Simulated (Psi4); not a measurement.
# MoH2O4 (molybdic acid) at BLYP/def2-SVP (core potential), part 2 of 2

Psi4 1.11. The steps go on from the part before.

**3. The doublet cation: a single-point energy at UBLYP/def2-SVP (core potential)**

h2moo4.xyz reads:

```xyz
7
H2MoO4
O      0.052590    -1.899690    -0.237080
Mo     0.095070    -0.287340     0.216430
O      0.633380    -0.173900     1.799000
O     -1.628350     0.423020     0.074620
O      1.271080     0.657000    -0.888140
H     -2.030050     0.970480     0.754330
H      1.606280     0.310450    -1.719170
```

run_ase.py reads:

```python
import numpy as np
from ase.calculators.psi4 import Psi4
from ase.io import read

atoms = read('h2moo4.xyz')
calc = Psi4(atoms=atoms, method='blyp', basis='def2-SVP', memory='2200MB', num_threads=1, charge=1, multiplicity=2, label='psi4-calc', reference='uks')
calc.psi4.set_options({'puream': True, 'e_convergence': 1e-09, 'd_convergence': 1e-08, 'scf_type': 'pk', 'dft_radial_points': 99, 'dft_spherical_points': 590, 'maxiter': 100})
atoms.calc = calc

print(f'energy: {atoms.get_potential_energy():.6f} eV')
```

On the command line:

```
$ python run_ase.py
```

psi4-calc.dat:

```text
=> Loading Basis Set <=

    Name: DEF2-SVP
    Role: ORBITAL
    Keyword: BASIS

    !!!  WARNING: ECP capability is in beta. Please check occupations closely.  !!!

         ---------------------------------------------------------
                                   SCF
                              UKS Reference
                        1 Threads,   2098 MiB Core
         ---------------------------------------------------------

  ==> Geometry <==

    Molecular point group: c1
    Full point group: C1

    Geometry (in Angstrom), charge = 1, multiplicity = 2:

       Center              X                  Y                   Z               Mass
    ------------   -----------------  -----------------  -----------------  -----------------
         O           -0.033671426004    -1.638963538569    -0.433466399436    15.994914619570
         MO           0.008808573996    -0.026613538569     0.020043600564    97.905404820000
         O            0.547118573996     0.086826461431     1.602613600564    15.994914619570
         O           -1.714611426004     0.683746461431    -0.121766399436    15.994914619570
         O            1.184818573996     0.917726461431    -1.084526399436    15.994914619570
         H           -2.116311426004     1.231206461431     0.557943600564     1.007825032230
         H            1.520018573996     0.571176461431    -1.915556399436     1.007825032230

  Running in c1 symmetry.

  Rotational constants: A =      0.12948  B =      0.11648  C =      0.10972 [cm^-1]
  Rotational constants: A =   3881.73606  B =   3492.11578  C =   3289.17493 [MHz]
  Nuclear repulsion =  226.529775144928550

  Charge       = 1
  Multiplicity = 2
  Electrons    = 47
  Nalpha       = 24
  Nbeta        = 23

  ==> Algorithm <==

  SCF Algorithm Type is PK.
  DIIS enabled.
  MOM disabled.
  Fractional occupation disabled.
  Guess Type is SAD.
  Energy threshold   = 1.00e-09
  Density threshold  = 1.00e-08
  Integral threshold = 1.00e-12

  ==> Primary Basis <==

  Basis Set: DEF2-SVP
    Blend: DEF2-SVP
    Number of shells: 41
    Number of basis functions: 97
    Number of Cartesian functions: 106
    Spherical Harmonics?: true
    Max angular momentum: 3

  Core potential: DEF2-SVP
    Number of shells: 4
    Number of ECP primitives: 14
    Number of ECP core electrons: 28
    Max angular momentum: 3

  ==> DFT Potential <==

   => LibXC <=

    Version 7.1.2

   => Composite Functional: BLYP <=

    BLYP GGA Exchange-Correlation Functional

    Deriv               =              1
    GGA                 =           TRUE
    Meta                =          FALSE

    Exchange Hybrid     =          FALSE
    MP2 Hybrid          =          FALSE

   => Exchange Functionals <=

    1.0000     XC_GGA_X_B88

   => Correlation Functionals <=

    1.0000     XC_GGA_C_LYP

   => LibXC Density Thresholds  <==

    XC_GGA_C_LYP:  1.00E-14
    XC_GGA_X_B88:  1.00E-15

   => Molecular Quadrature <=

    Radial Scheme          =       TREUTLER
    Pruning Scheme         =           NONE
    Nuclear Scheme         =       TREUTLER

    Blocking Scheme        =         OCTREE
    BS radius alpha        =              1
    Pruning alpha          =              1
    Radial Points          =             99
    Spherical Points       =            590
    Total Points           =         392432
    Total Blocks           =           2879
    Max Points             =            256
    Max Functions          =             95
    Weights Tolerance      =       1.00E-15

  ==> Integral Setup <==

  Using in-core PK algorithm.
   Calculation information:
      Number of atoms:                   7
      Number of AO shells:              41
      Number of primitives:             77
      Number of atomic orbitals:       106
      Number of basis functions:        97

      Integral cutoff                 1.00e-12
      Number of threads:                 1

  Performing in-core PK
  Using 22595762 doubles for integral storage.
  We computed 331411 shell quartets total.
  Whereas there are 371091 unique shell quartets.

  ==> DiskJK: Disk-Based J/K Matrices <==

    J tasked:                  Yes
    K tasked:                   No
    wK tasked:                  No
    Memory [MiB]:              765
    Schwarz Cutoff:          1E-12

  Cached 100.0% of DFT collocation blocks in 0.789 [GiB].

  Minimum eigenvalue in the overlap matrix is 1.3475173500E-02.
  Reciprocal condition number of the overlap matrix is 3.1176475093E-03.
    Using symmetric orthogonalization.

  ==> Pre-Iterations <==

  SCF Guess: Superposition of Atomic Densities via on-the-fly atomic UHF (no occupation information).

   -------------------------
    Irrep   Nso     Nmo
   -------------------------
     A         97      97
   -------------------------
    Total      97      97
   -------------------------

  ==> Iterations <==

                        Total Energy        Delta E     RMS |[F,P]|

   @UKS iter SAD:  -369.21860659964551   -3.69219e+02   0.00000e+00
   @UKS iter   1:  -368.56407255202367    6.54534e-01   1.72366e-02 ADIIS/DIIS
   @UKS iter   2:  -355.51603215954873    1.30480e+01   4.66577e-02 ADIIS/DIIS
   @UKS iter   3:  -367.44883059098657   -1.19328e+01   2.45770e-02 ADIIS/DIIS
   @UKS iter   4:  -368.51974192744512   -1.07091e+00   1.72291e-02 ADIIS/DIIS
   @UKS iter   5:  -369.61613419649490   -1.09639e+00   6.68010e-03 ADIIS/DIIS
   @UKS iter   6:  -369.29851920283636    3.17615e-01   1.10841e-02 ADIIS/DIIS
   @UKS iter   7:  -369.64080029472018   -3.42281e-01   5.61655e-03 ADIIS/DIIS
   @UKS iter   8:  -369.71974625548199   -7.89460e-02   4.24339e-03 ADIIS/DIIS
   @UKS iter   9:  -369.76075375814116   -4.10075e-02   2.96961e-03 ADIIS/DIIS
   @UKS iter  10:  -369.80169806308629   -4.09443e-02   5.84320e-04 ADIIS/DIIS
   @UKS iter  11:  -369.80291324102035   -1.21518e-03   2.47791e-04 ADIIS/DIIS
   @UKS iter  12:  -369.80321580607051   -3.02565e-04   5.64235e-05 DIIS
   @UKS iter  13:  -369.80322414629950   -8.34023e-06   5.29162e-05 DIIS
   @UKS iter  14:  -369.80323286777201   -8.72147e-06   3.33960e-05 DIIS
   @UKS iter  15:  -369.80323783774543   -4.96997e-06   1.49473e-05 DIIS
   @UKS iter  16:  -369.80323821801881   -3.80273e-07   9.85859e-06 DIIS
   @UKS iter  17:  -369.80323868236934   -4.64351e-07   1.02360e-06 DIIS
   @UKS iter  18:  -369.80323868423835   -1.86901e-09   9.65930e-07 DIIS
   @UKS iter  19:  -369.80323868691431   -2.67596e-09   5.44318e-07 DIIS
   @UKS iter  20:  -369.80323868828646   -1.37214e-09   1.31189e-07 DIIS
   @UKS iter  21:  -369.80323868834364   -5.71845e-11   6.63343e-08 DIIS
   @UKS iter  22:  -369.80323868836422   -2.05773e-11   7.05084e-09 DIIS
  Energy and wave function converged.

  ==> Post-Iterations <==

   Electrons on quadrature grid:
      Nalpha   =   23.9999996167 ; deviation = -3.833e-07
      Nbeta    =   22.9999996304 ; deviation = -3.696e-07
      Ntotal   =   46.9999992471 ; deviation = -7.529e-07

   @Spin Contamination Metric:   1.082069346E-02
   @S^2 Expected:                7.500000000E-01
   @S^2 Observed:                7.608206935E-01
   @S   Expected:                5.000000000E-01
   @S   Observed:                5.000000000E-01

    Orbital Energies [Eh]
    ---------------------

    Alpha Occupied:

       1A    -19.104246     2A    -19.104243     3A    -19.071463
       4A    -19.071449     5A     -2.806716     6A     -1.860774
       7A     -1.848270     8A     -1.838144     9A     -1.146316
      10A     -1.140675    11A     -1.110547    12A     -1.101688
      13A     -0.723108    14A     -0.719107    15A     -0.664122
      16A     -0.644631    17A     -0.629010    18A     -0.616624
      19A     -0.596474    20A     -0.569559    21A     -0.559046
      22A     -0.549989    23A     -0.549653    24A     -0.538215

    Alpha Virtual:

      25A     -0.359583    26A     -0.356215    27A     -0.309410
      28A     -0.280088    29A     -0.264949    30A     -0.224032
      31A     -0.174983    32A     -0.132656    33A     -0.117655
      34A     -0.085315    35A     -0.059414    36A     -0.026597
      37A      0.070764    38A      0.073073    39A      0.093082
      40A      0.107693    41A      0.111289    42A      0.131013
      43A      0.148702    44A      0.160452    45A      0.387030
      46A      0.387891    47A      0.631719    48A      0.655527
      49A      0.661647    50A      0.670487    51A      0.672525
      52A      0.743284    53A      0.744356    54A      0.781342
      55A      0.798232    56A      0.857644    57A      0.870681
      58A      0.898362    59A      0.936784    60A      0.953494
      61A      1.021834    62A      1.043837    63A      1.047343
      64A      1.066398    65A      1.104524    66A      1.149016
      67A      1.150011    68A      1.172094    69A      1.242227
      70A      1.260016    71A      1.280619    72A      1.355423
      73A      1.408608    74A      1.560577    75A      1.910511
      76A      1.911106    77A      2.234189    78A      2.236359
      79A      2.242942    80A      2.275494    81A      2.318657
      82A      2.345074    83A      2.391267    84A      2.393240
      85A      2.415131    86A      2.452527    87A      2.462256
      88A      2.484003    89A      2.523698    90A      2.597117
      91A      2.612188    92A      2.622447    93A      2.679413
      94A      3.061454    95A      3.347029    96A      3.361268
      97A     38.437760

    Beta Occupied:

       1A    -19.094018     2A    -19.094016     3A    -19.068705
       4A    -19.068691     5A     -2.810068     6A     -1.863667
       7A     -1.851807     8A     -1.840988     9A     -1.139877
      10A     -1.134627    11A     -1.086444    12A     -1.078022
      13A     -0.721073    14A     -0.716436    15A     -0.637535
      16A     -0.636140    17A     -0.623781    18A     -0.608839
      19A     -0.585111    20A     -0.551628    21A     -0.543900
      22A     -0.533057    23A     -0.526980

    Beta Virtual:

      24A     -0.521304    25A     -0.357459    26A     -0.347957
      27A     -0.307687    28A     -0.271989    29A     -0.261096
      30A     -0.222036    31A     -0.173795    32A     -0.130359
      33A     -0.115524    34A     -0.084204    35A     -0.058531
      36A     -0.026261    37A      0.072464    38A      0.074104
      39A      0.092768    40A      0.109350    41A      0.113439
      42A      0.132278    43A      0.149885    44A      0.161437
      45A      0.387811    46A      0.388585    47A      0.639706
      48A      0.662904    49A      0.675405    50A      0.677060
      51A      0.689889    52A      0.746213    53A      0.749619
      54A      0.792583    55A      0.808893    56A      0.862830
      57A      0.880141    58A      0.909602    59A      0.937000
      60A      0.956790    61A      1.025963    62A      1.047706
      63A      1.049737    64A      1.066856    65A      1.104386
      66A      1.152282    67A      1.153223    68A      1.172120
      69A      1.244529    70A      1.262325    71A      1.282812
      72A      1.361173    73A      1.412309    74A      1.562758
      75A      1.912448    76A      1.913005    77A      2.266544
      78A      2.269337    79A      2.279386    80A      2.305542
      81A      2.332992    82A      2.355889    83A      2.402000
      84A      2.402468    85A      2.442015    86A      2.463791
      87A      2.471289    88A      2.506592    89A      2.546313
      90A      2.605956    91A      2.620583    92A      2.629093
      93A      2.681870    94A      3.071157    95A      3.350226
      96A      3.364422    97A     38.454042

    Final Occupation by Irrep:
              A
    DOCC [    23 ]
    SOCC [     1 ]
    NA   [    24 ]
    NB   [    23 ]

  @UKS Final Energy:  -369.80323868836422

   => Energetics <=

    Nuclear Repulsion Energy =            226.5297751449285499
    One-Electron Energy =                -969.8806784695018450
    Two-Electron Energy =                 416.0172269269492631
    DFT Exchange-Correlation Energy =     -42.4695622907401429
    Empirical Dispersion Energy =           0.0000000000000000
    VV10 Nonlocal Energy =                  0.0000000000000000
    Total Energy =                       -369.8032386883642175

  UHF NO Occupations:
  HONO-2 :   22  A 1.9995142
  HONO-1 :   23  A 1.9961991
  HONO-0 :   24  A 1.0000000
  LUNO+0 :   25  A 0.0038009
  LUNO+1 :   26  A 0.0004858
  LUNO+2 :   27  A 0.0004445
  LUNO+3 :   28  A 0.0002656

Computation Completed

Properties will be evaluated at   0.000000,   0.000000,   0.000000 [a0]

Properties computed using the SCF density matrix

 Multipole Moments:

 ------------------------------------------------------------------------------------
     Multipole            Electronic (a.u.)      Nuclear  (a.u.)        Total (a.u.)
 ------------------------------------------------------------------------------------

 L = 1.  Multiply by 2.5417464519 to convert [e a0] to [Debye]
 Dipole X            :          0.9441863           -1.1409003           -0.1967140
 Dipole Y            :         -2.8531943            3.4477678            0.5945735
 Dipole Z            :          2.1489305           -2.5967996           -0.4478691
 Magnitude           :                                                    0.7699356

 ------------------------------------------------------------------------------------

	total time  =         20 seconds =       0.33 minutes
```

On the terminal:

```text
energy: -10062.858681 eV
```

It took 22 s on 1 thread of Intel Xeon 6975P-C (Granite Rapids), shared host; peak memory 1.2 GiB.

**4. What came out**

The summary covers parts 1 to 2.

At BLYP/def2-SVP (core potential):

```
                                          quantity          value
                      singlet MoH2O4: total energy  -370.19902 Eh
                     singlet MoH2O4: dipole moment         2.54 D
                       singlet MoH2O4: HOMO energy       -7.23 eV
                       singlet MoH2O4: LUMO energy       -2.66 eV
                     singlet MoH2O4: HOMO–LUMO gap        4.57 eV
          singlet MoH2O4: largest force on an atom     2.059 eV/Å
                      doublet cation: total energy  -369.80324 Eh
doublet cation: HOMO energy (highest over α and β)      -14.34 eV
 doublet cation: LUMO energy (lowest over α and β)      -14.19 eV
                              doublet cation: ⟨S²⟩          0.761
vertical ionisation energy (to the doublet cation)      10.770 eV
```

What this shows: Removing an electron at fixed nuclei costs 10.77 eV (248 kcal/mol). The largest force (singlet MoH2O4) is 2.06 eV/Å: the shape isn't a stationary point for this species at this level. −ε(HOMO) before ionisation, 7.23 eV, is 3.54 eV below this ionisation energy.
